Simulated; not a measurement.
# BeCd2F3: what a guessed cell relaxes into, part 4 of 4

Where does this trial cell of BeCd2F3 go when cell and atoms are let free?

DFT PBE, scalar-relativistic, plane waves, PAW.

## Step 7: Changing settings: xc rpbe, occupations.method cold, occupations.width 0.15, mixing.algorithm msr1, mixing.beta 0.05

The input, input.yaml:

```yaml
crystal:
  lattice:
    - [2.8111132847, 0.0, 0.0]
    - [-1.4055566423, 2.4344955174, 0.0]
    - [0.0, 0.0, 14.4718346571]
  atoms:
    - { symbol: Be, position: [0.0, 0.0, 0.5] }
    - { symbol: Cd, position: [0.0, 0.0, 0.863933387] }
    - { symbol: Cd, position: [0.0, 0.0, 0.136066613] }
    - { symbol: F, position: [0.3333333333, 0.6666666667, 0.0] }
    - { symbol: F, position: [0.3333333333, 0.6666666667, 0.4267493481] }
    - { symbol: F, position: [0.3333333333, 0.6666666667, 0.5732506519] }
basis:
  ecutwfc: 420
kpoints:
  mp_grid: { grid: [18, 18, 4] }
hamiltonian:
  xc: rpbe
scf:
  occupations: { method: cold, width: 0.15 }
  mixing: { algorithm: msr1, beta: 0.05 }
output:
  forces: true
  eigenvalues: true
  stress: true
```

The run is started by

```
$ dft run input.yaml --threads 1 --pin off --max-ram 2560MiB --backend cpu --events-out ev --progress --plain --runs-dir out
```

The program printed, shortened:

```text
Warning: RAYON_NUM_THREADS=1 ignored (pool sized by the plan → 1); use --threads N
[...]
Pseudopotentials: kind: paw
Pseudopotential: Be, paw, valence charge 2, recommended cutoff 420 eV (normal), Be.paw
Pseudopotential: Cd, paw, valence charge 20, recommended cutoff 420 eV (normal), Cd.paw
Pseudopotential: F, paw, valence charge 7, recommended cutoff 420 eV (normal), F.paw
Functional definition: RPBE
[...]
Crystal: 6 atoms, lattice volume = 99.040 Å³
[...]
  atom   3  Cd    -0.00000000     0.00000000     0.19378954
  atom   4  F      0.00000000     0.00000000     0.00000000
  atom   5  F      0.00000000     0.00000000    -0.18657988
  atom   6  F      0.00000000     0.00000000     0.18657988
[...]
--- Stress (GPa, compression-positive) ---
        2.914502      -0.000000       0.000000
       -0.000000       2.914502       0.000000
        0.000000       0.000000       2.259091
  P = ⅓ Tr σ = 2.6960 GPa (26.960 kbar)
--- Band table (eV; the first three rows and the last of 111) ---
[...]
```

It took 29 s on 1 thread of AMD EPYC 9R14 (Zen 4), shared host; peak memory 0.57 GiB.

```csv
run,ending,energy change,pressure (GPa),gap (eV),force (eV/Å),cycles,time
step 6,converged,-,0.0,0.00,0.00,-,6.2 min
variant,converged,not comparable,2.7,0.00,0.19,11,29 s
```

A change of functional puts the total energy on another scale; the pressure goes from 0.0 to 2.7 GPa and the largest force goes from 0.00 to 0.19 eV/Å. The smearing changed too.

## Step 8: Results

This closing draws on all 4 parts. Changes of volume or cell count from the first structure of part 1.

```
                                                              quantity                                                                        value
                                symmetry at the end (tolerance 0.05 Å)                                                  space group P-6m2 (No. 187)
                                                     conventional cell  a = 2.811 Å, b = 2.811 Å, c = 14.472 Å, α = 90.00°, β = 90.00°, γ = 120.00°
                                                                volume                                                                16.51 Å³/atom
energy over the elements (uncorrected; H, N, O, F and Cl as molecules)                                                                -1.57 eV/atom
                                                       gap on the mesh                                                                 none (metal)
```

In words: The space group P-6m2 (No. 187) is kept, and the volume per atom shrinks by 16.8 % from the first guess. It lies below the elements, which doesn't yet make it stable: competing phases were not computed in this session. No finished test with a distortion of lower symmetry is shown, so the end may be a saddle point. Some metallic runs here have no spin polarisation while others do, so their energies compare only roughly. Layers here are held mostly by dispersion, which this level lacks, so their spacing and the stiffness across them are unreliable there. Other magnetic orders were not searched.
